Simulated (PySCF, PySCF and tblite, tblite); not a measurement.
**C₆H₇NO₂: a path driven as rotation about a bond, and NMR exchange**

How fast is rotation about a bond in C₆H₇NO₂ (`CNc1ccc(C=O)o1`), and when do the exchanging lines merge?

Computed with tblite 0.8.0 (tight binding) and PySCF 2.14.0 (DFT, with response routines of our own); each step states its level. Atoms count from 0 throughout.

## (1) The starting structure

16 atoms, charge 0, multiplicity 1; geometry from: force field or distance geometry start.

Bonds of the start (Å): C0–H10 1.09, C0–H11 1.09, C0–H9 1.09, C0–N1 1.46, C2–C3 1.37, C2–O8 1.36, C3–C4 1.42, C3–H13 1.09, C4–C5 1.38, C4–H14 1.08, C5–C6 1.43, C5–O8 1.37, C6–H15 1.11, C6–O7 1.22, N1–C2 1.33, N1–H12 1.02.

## (2) GFN2-xTB relaxation, start minimum

Job settings and geometry (Å):

```
{"job": {"xc": "GFN2-xTB", "basis": "xTB", "kind": "relax"}, "charge": 0, "multiplicity": 1}
C      2.782400     0.351800    -0.150200
N      1.493400     0.738000     0.404900
C      0.382400     0.091700     0.053300
C      0.101300    -1.120000    -0.529100
C     -1.307500    -1.207600    -0.640200
C     -1.813900    -0.025000    -0.144900
C     -3.151500     0.467000    -0.006300
O     -4.157100    -0.137200    -0.346100
O     -0.777200     0.767100     0.283200
H      2.794700     0.548000    -1.222200
H      3.566600     0.940200     0.317700
H      2.989500    -0.706200     0.032000
H      1.395300     1.723300     0.639800
H      0.831500    -1.875900    -0.808300
H     -1.896200    -2.011400    -1.049200
H     -3.241300     1.465100     0.467900
```

On the command line:

```
$ OMP_NUM_THREADS=1 python ens_run.py task.json out
```

This one command runs the whole study; its stages follow in the order run.

What it wrote:

```text
step      E/eV     max force
  0    -746.77860    1.859
  1    -746.82273    0.800
  2    -746.83595    0.332
  3    -746.84293    0.306
  4    -746.84928    0.205
  5    -746.85135    0.104
  6    -746.85188    0.080
  7    -746.85245    0.068
  8    -746.85283    0.049
  9    -746.85302    0.041
 10    -746.85329    0.057
 11    -746.85366    0.071
 12    -746.85410    0.074
 13    -746.85452    0.062
 14    -746.85491    0.058
 15    -746.85527    0.055
 16    -746.85562    0.047
 17    -746.85588    0.039
 18    -746.85603    0.033
 19    -746.85616    0.029
 20    -746.85630    0.032
 21    -746.85646    0.029
 22    -746.85663    0.030
 23    -746.85678    0.033
 24    -746.85692    0.036
 25    -746.85708    0.038
 26    -746.85727    0.037
 27    -746.85746    0.032
 28    -746.85761    0.026
 29    -746.85772    0.026
 30    -746.85781    0.025
 31    -746.85790    0.027
 32    -746.85798    0.026
 33    -746.85806    0.020
 34    -746.85812    0.018
 35    -746.85818    0.021
 36    -746.85822    0.015
 37    -746.85826    0.014
 38    -746.85829    0.019
 39    -746.85833    0.019
 40    -746.85838    0.020
 41    -746.85842    0.015
 42    -746.85846    0.015
 43    -746.85850    0.021
 44    -746.85856    0.033
 45    -746.85865    0.035
 46    -746.85875    0.029
 47    -746.85883    0.023
 48    -746.85889    0.023
 49    -746.85893    0.021
 50    -746.85897    0.015
 51    -746.85899    0.012
 52    -746.85901    0.010
 53    -746.85903    0.014
 54    -746.85905    0.012
 55    -746.85906    0.009
 56    -746.85907    0.009
 57    -746.85908    0.008
 58    -746.85909    0.009
 59    -746.85910    0.006
 60    -746.85911    0.006
 61    -746.85911    0.007
 62    -746.85912    0.009
 63    -746.85913    0.008
 64    -746.85913    0.007
 65    -746.85914    0.005
 66    -746.85914    0.005
 67    -746.85914    0.004
 68    -746.85915    0.004
 69    -746.85915    0.004
 70    -746.85915    0.004
 71    -746.85915    0.002
 72    -746.85915    0.002
```

Gain 0.081 eV; displacement 0.07 Å root mean square.

## (3) Relaxed scan, rotation

Job settings and geometry (Å):

```
{"job": {"xc": "GFN2-xTB", "basis": "xTB", "coordinate": [["t", [4, 5, 6, 7], 0.25], ["t", [4, 5, 6, 15], 0.25], ["t", [8, 5, 6, 7], 0.25], ["t", [8, 5, 6, 15], 0.25]], "kind": "drive"}, "charge": 0, "multiplicity": 1}
C      2.778310     0.325471    -0.136560
N      1.507229     0.772516     0.379541
C      0.349621     0.166628     0.006314
C      0.106756    -1.075962    -0.551157
C     -1.285176    -1.186781    -0.640004
C     -1.822579    -0.018444    -0.138102
C     -3.174777     0.423969     0.020844
O     -4.163304    -0.203481    -0.294738
O     -0.794647     0.811921     0.254507
H      2.888904     0.518779    -1.209397
H      3.572296     0.839608     0.400054
H      2.876256    -0.744875     0.037226
H      1.419199     1.759563     0.571842
H      0.834888    -1.799784    -0.850968
H     -1.850666    -2.011988    -1.021720
H     -3.249909     1.431804     0.474524
```

What it wrote:

```text
point  coordinate     E/eV
  0    103.800     -746.82942
  1    118.400     -746.74406
  2    133.100     -746.61452
  3    148.000     -746.46238
  4    163.400     -746.32217
  5    179.300     -746.25034
  6    195.200     -746.29577
  7    210.600     -746.41754
  8    225.600     -746.55899
  9    240.300     -746.68248
 10    254.900     -746.76560
 11    269.400     -746.79674
```

The highest point is number 5, 13.4 kcal/mol above the first.

## (4) Nudged elastic band, leg 1

The job, as its differences from that of step 3:

```diff
@@ -1,2 +1,2 @@
-{"job": {"xc": "GFN2-xTB", "basis": "xTB", "coordinate": [["t", [4, 5, 6, 7], 0.25], ["t", [4, 5, 6, 15], 0.25], ["t", [8, 5, 6, 7], 0.25], ["t", [8, 5, 6, 15], 0.25]], "kind": "drive"}, "charge": 0, "multiplicity": 1}
+{"job": {"xc": "GFN2-xTB", "basis": "xTB", "kind": "neb"}, "charge": 0, "multiplicity": 1}
 C      2.778310     0.325471    -0.136560
```

What it wrote:

```text
image   E - E0 / eV
  0       0.0000
  1       0.1473
  2       0.4589
  3       0.6099
  4       0.3607
  5       0.1227
  6       0.0590
```

The highest point is number 3, 14.1 kcal/mol above the first.

## (5) Saddle search, leg 1

Job settings and geometry (Å):

```
{"job": {"xc": "GFN2-xTB", "basis": "xTB", "kind": "saddle"}, "charge": 0, "multiplicity": 1}
C      2.774926     0.314807     0.085713
N      1.527776     0.666253     0.725374
C      0.368819     0.107775     0.243737
C      0.130190    -1.016972    -0.496788
C     -1.280605    -1.102723    -0.624356
C     -1.800170    -0.039602     0.046841
C     -3.202657     0.422472     0.214520
O     -3.917966     0.158961     1.135651
O     -0.790569     0.713769     0.576716
H      2.799599     0.573230    -0.980031
H      3.585445     0.829817     0.595705
H      2.926721    -0.759186     0.185359
H      1.424455     1.643232     0.963396
H      0.848421    -1.699017    -0.898717
H     -1.831376    -1.861447    -1.141388
H     -3.563011     1.048630    -0.631734
```

What it wrote:

```text
step      E/eV     max force
  0    -746.24923   0.0527
  1    -746.25050   0.1009
  2    -746.25037   0.0292
  3    -746.25082   0.0513
  4    -746.25094   0.0099
  5    -746.25088   0.0359
  6    -746.25097   0.0030
lowest wavenumbers (cm-1): -259.1 67.3 114.8 146.7 160.2 239.0
```

Point group C1; 1 imaginary mode, 259i cm⁻¹, carried by H15, O7, C6. Steps downhill from it reached both ends.

## (6) Shieldings, start: PBE/pcSseg-1

Job settings and geometry (Å):

```
{"job": {"kind": "nmr", "xc": "PBE", "basis": "pcSseg-1", "pop": false}, "charge": 0, "multiplicity": 1}
C      2.778310     0.325471    -0.136560
N      1.507229     0.772516     0.379541
C      0.349621     0.166628     0.006314
C      0.106756    -1.075962    -0.551157
C     -1.285176    -1.186781    -0.640004
C     -1.822579    -0.018444    -0.138102
C     -3.174777     0.423969     0.020844
O     -4.163304    -0.203481    -0.294738
O     -0.794647     0.811921     0.254507
H      2.888904     0.518779    -1.209397
H      3.572296     0.839608     0.400054
H      2.876256    -0.744875     0.037226
H      1.419199     1.759563     0.571842
H      0.834888    -1.799784    -0.850968
H     -1.850666    -2.011988    -1.021720
H     -3.249909     1.431804     0.474524
```

What it wrote:

```text
coarse grid: 14096 points
cycle   1  E = -437.1608720420  dE =  1.585e+00  |g| = 1.011e+00  |ddm| = 3.878e+00
cycle   2  E = -433.3184856637  dE =  3.842e+00  |g| = 3.008e+00  |ddm| = 9.020e+00
cycle   3  E = -436.7593809121  dE = -3.441e+00  |g| = 1.363e+00  |ddm| = 9.072e+00
cycle   4  E = -437.3352281876  dE = -5.758e-01  |g| = 3.988e-01  |ddm| = 1.307e+00
cycle   5  E = -437.3215850633  dE =  1.364e-02  |g| = 4.531e-01  |ddm| = 6.037e-01
cycle   6  E = -437.3709358185  dE = -4.935e-02  |g| = 1.518e-01  |ddm| = 4.741e-01
cycle   7  E = -437.3747196248  dE = -3.784e-03  |g| = 6.479e-02  |ddm| = 1.749e-01
cycle   8  E = -437.3755067441  dE = -7.871e-04  |g| = 3.041e-02  |ddm| = 8.141e-02
cycle   9  E = -437.3757183642  dE = -2.116e-04  |g| = 1.401e-02  |ddm| = 4.130e-02
cycle  10  E = -437.3757582138  dE = -3.985e-05  |g| = 6.415e-03  |ddm| = 1.464e-02
cycle  11  E = -437.3757672837  dE = -9.070e-06  |g| = 1.558e-03  |ddm| = 7.247e-03
final grid: 138264 points
cycle  12  E = -437.4720022175  dE =  2.285e-05  |g| = 2.403e-02  |ddm| = 4.745e-02
cycle  13  E = -437.4711064660  dE =  8.958e-04  |g| = 6.835e-02  |ddm| = 8.231e-02
cycle  14  E = -437.4720932570  dE = -9.868e-04  |g| = 9.881e-03  |ddm| = 7.608e-02
cycle  15  E = -437.4721178285  dE = -2.457e-05  |g| = 1.963e-03  |ddm| = 1.277e-02
cycle  16  E = -437.4721185317  dE = -7.033e-07  |g| = 6.018e-04  |ddm| = 1.802e-03
cycle  17  E = -437.4721186126  dE = -8.085e-08  |g| = 2.464e-04  |ddm| = 8.219e-04
cycle  18  E = -437.4721186269  dE = -1.431e-08  |g| = 6.074e-05  |ddm| = 2.718e-04
cycle  19  E = -437.4721186279  dE = -1.011e-09  |g| = 2.666e-05  |ddm| = 8.316e-05
cycle  20  E = -437.4721186281  dE = -1.471e-10  |g| = 8.727e-06  |ddm| = 2.696e-05
converged SCF energy = -437.4721186281

GIAO shielding tensors (ppm)
atom      isotropic    diamagn.    paramagn.     s11        s22        s33       span
  0 C      150.092     244.066     -93.974    125.806    141.721    182.748     56.942
  1 N      181.543     326.734    -145.191    128.235    175.812    240.581    112.345
  2 C       19.793     252.692    -232.899    -40.718     23.003     77.093    117.811
  3 C       92.290     254.263    -161.973     33.506     82.469    160.895    127.389
  4 C       59.837     251.631    -191.794    -20.159     36.547    163.124    183.282
  5 C       30.652     259.404    -228.751    -36.280     44.040     84.197    120.477
  6 C       10.261     241.172    -230.912    -68.537     11.732     87.586    156.123
  7 O     -250.165     393.937    -644.102   -822.799   -312.105    384.409   1207.208
  8 O       61.235     403.035    -341.800    -52.934     34.774    201.865    254.798
  9 H       28.593      28.314       0.279     24.178     26.393     35.207     11.028
 10 H       28.579      26.864       1.715     24.044     26.888     34.805     10.761
 11 H       28.576      29.244      -0.668     24.694     27.007     34.027      9.334
 12 H       27.950      34.514      -6.564     19.430     28.650     35.769     16.339
 13 H       26.172      33.472      -7.300     22.763     26.882     28.870      6.107
 14 H       24.266      32.842      -8.576     22.321     24.346     26.130      3.810
 15 H       21.813      26.675      -4.862     18.894     22.159     24.386      5.492
```

It took 35 s on 1 thread of Arm Neoverse V2, shared host; peak memory 0.66 GiB.

Key values: HOMO -4.97 eV, LUMO -2.05 eV; dipole 6.72 D.

(Continued in part 2 of 2.)
